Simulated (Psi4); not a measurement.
**SnO (tin(ii) oxide): HF/def2-QZVP (core potential, sweep point 5)**

Aim: the vertical ionisation energy of SnO (tin(ii) oxide) at HF/def2-QZVP (core potential, sweep point 5), from 2 runs. 

Program for the calculation: Psi4 1.11.

## 1. The system as given

The species is SnO (2 atoms), meant as a singlet with charge 0. SMILES: `[O]=[Sn]`. The shape is that of a PBE0-D4/def2-TZVP optimisation.

Bond lengths: O1–Sn2 1.818 Å.

## 2. The energy at HF/def2-QZVP (core potential, sweep point 5)

input.inp reads:

```
memory 1600 mb

molecule {
  0 1
  O      0.000000     0.000000    -0.007080
  Sn     0.000000     0.000000     1.810660
  symmetry c1
}

set basis def2-QZVP
set reference rhf
set puream true
set scf_type pk

energy("scf")
print_variables()
```

Command:

```sh
psi4 -i input.inp -o input.out -n 1
```

input.out:

```text
[...]
    !!!  WARNING: ECP capability is in beta. Please check occupations closely.  !!!
[...]
  Running in c1 symmetry.
[...]
  Nuclear repulsion =   51.236804536358335
[...]
  Multiplicity = 1
[...]
  Nalpha       = 15
  Nbeta        = 15
[...]
    Number of basis functions: 139
[...]
   @RHF iter   1:  -287.90384162058473   -1.59627e+00   6.14369e-03 DIIS/ADIIS
[...]
   @RHF iter  10:  -288.22480349820540   -1.15704e-07   2.73397e-07 DIIS
[...]
    Orbital Energies [Eh]
    ---------------------
    Doubly Occupied:
       1A    -20.496527     2A     -5.881685     3A     -4.072912
       4A     -4.072911     5A     -4.060398     6A     -1.358227
       7A     -1.342667     8A     -1.342667     9A     -1.330162
      10A     -1.330161    11A     -1.145075    12A     -0.555320
      13A     -0.404686    14A     -0.404665    15A     -0.383578
[...]
  @RHF Final Energy:  -288.22480349820540
   => Energetics <=
    Nuclear Repulsion Energy =             51.2368045363583349
    One-Electron Energy =                -582.5598669168999777
    Two-Electron Energy =                 243.0982588823362107
    Total Energy =                       -288.2248034982054037
[...]
 Multipole Moments:
 ------------------------------------------------------------------------------------
     Multipole            Electronic (a.u.)      Nuclear  (a.u.)        Total (a.u.)
 ------------------------------------------------------------------------------------
 L = 1.  Multiply by 2.5417464519 to convert [e a0] to [Debye]
 Dipole X            :         -0.0000009            0.0000000           -0.0000009
 Dipole Y            :         -0.0000002            0.0000000           -0.0000002
 Dipole Z            :         17.4228442          -15.3512859            2.0715583
 Magnitude           :                                                    2.0715583
[...]
```

Wall time 14 s (1 thread of Intel Xeon at 2.70GHz, shared host); peak memory 0.97 GiB.

## 3. The doublet cation

job.in reads:

```
memory 1600 MB

molecule geom {
  1 2
  O      0.000000     0.000000    -0.007080
  Sn     0.000000     0.000000     1.810660
  symmetry c1
}

set basis def2-QZVP
set reference uhf
set puream true
set scf_type pk
set maxiter 100

e, wfn = energy('hf', return_wfn=True)
print_variables()
```

Command:

```sh
psi4 -n 1 job.in job.out
```

job.out:

```text
[...]
    !!!  WARNING: ECP capability is in beta. Please check occupations closely.  !!!
[...]
  Running in c1 symmetry.
[...]
  Nuclear repulsion =   51.236804536358335
[...]
  Multiplicity = 2
[...]
  Nalpha       = 15
  Nbeta        = 14
[...]
    Number of basis functions: 139
[...]
   @UHF iter   1:  -287.54223726276280   -1.23467e+00   5.79481e-03 ADIIS/DIIS
[...]
   @UHF iter  14:  -287.92830818841202   -3.19323e-07   8.90777e-07 DIIS
[...]
   @S^2 Observed:                7.907948868E-01
[...]
    Orbital Energies [Eh]
    ---------------------
    Alpha Occupied:
       1A    -20.836409     2A     -6.177877     3A     -4.364525
       4A     -4.364525     5A     -4.364314     6A     -1.683793
       7A     -1.630958     8A     -1.630958     9A     -1.628488
      10A     -1.628488    11A     -1.515194    12A     -0.932555
      13A     -0.769782    14A     -0.769782    15A     -0.707063
    Alpha Virtual:
      16A     -0.220822    17A     -0.220822    18A     -0.119073
      19A     -0.059609    20A     -0.033205    21A     -0.033205
      22A      0.008425    23A      0.008425    24A      0.015452
      25A      0.048943    26A      0.048943    27A      0.090297
[...]
  @UHF Final Energy:  -287.92830818841202
   => Energetics <=
    Nuclear Repulsion Energy =             51.2368045363583349
    One-Electron Energy =                -573.5488072117873344
    Two-Electron Energy =                 234.3836944870169532
    Total Energy =                       -287.9283081884120179
  UHF NO Occupations:
  HONO-2 :   13  A 1.9961924
  HONO-1 :   14  A 1.9885674
[...]
 Multipole Moments:
 ------------------------------------------------------------------------------------
     Multipole            Electronic (a.u.)      Nuclear  (a.u.)        Total (a.u.)
 ------------------------------------------------------------------------------------
 L = 1.  Multiply by 2.5417464519 to convert [e a0] to [Debye]
 Dipole X            :          0.0002064            0.0000000            0.0002064
 Dipole Y            :          0.0000424            0.0000000            0.0000424
 Dipole Z            :         16.6094636          -15.3512859            1.2581777
 Magnitude           :                                                    1.2581777
[...]
```

Run time: 20 s. Hardware: 1 thread of Intel Xeon at 2.70GHz, shared host; peak memory 0.96 GiB.

## 4. What came out

Level: HF/def2-QZVP (core potential, sweep point 5).

| quantity | value |
| --- | --- |
| singlet SnO: total energy | -288.22480 Eh |
| singlet SnO: dipole moment | 5.27 D |
| singlet SnO: HOMO energy | -10.44 eV |
| singlet SnO: LUMO energy | 0.14 eV |
| singlet SnO: HOMO–LUMO gap | 10.58 eV |
| doublet cation: total energy | -287.92831 Eh |
| doublet cation: HOMO energy (highest over α and β) | -19.24 eV |
| doublet cation: LUMO energy (lowest over α and β) | -6.27 eV |
| doublet cation: ⟨S²⟩ | 0.791 |
| vertical ionisation energy (to the doublet cation) | 8.068 eV |

The vertical ionisation energy comes to 8.07 eV (186 kcal/mol). The negative HOMO energy of the first species, 10.44 eV, lies 2.37 eV above that difference.
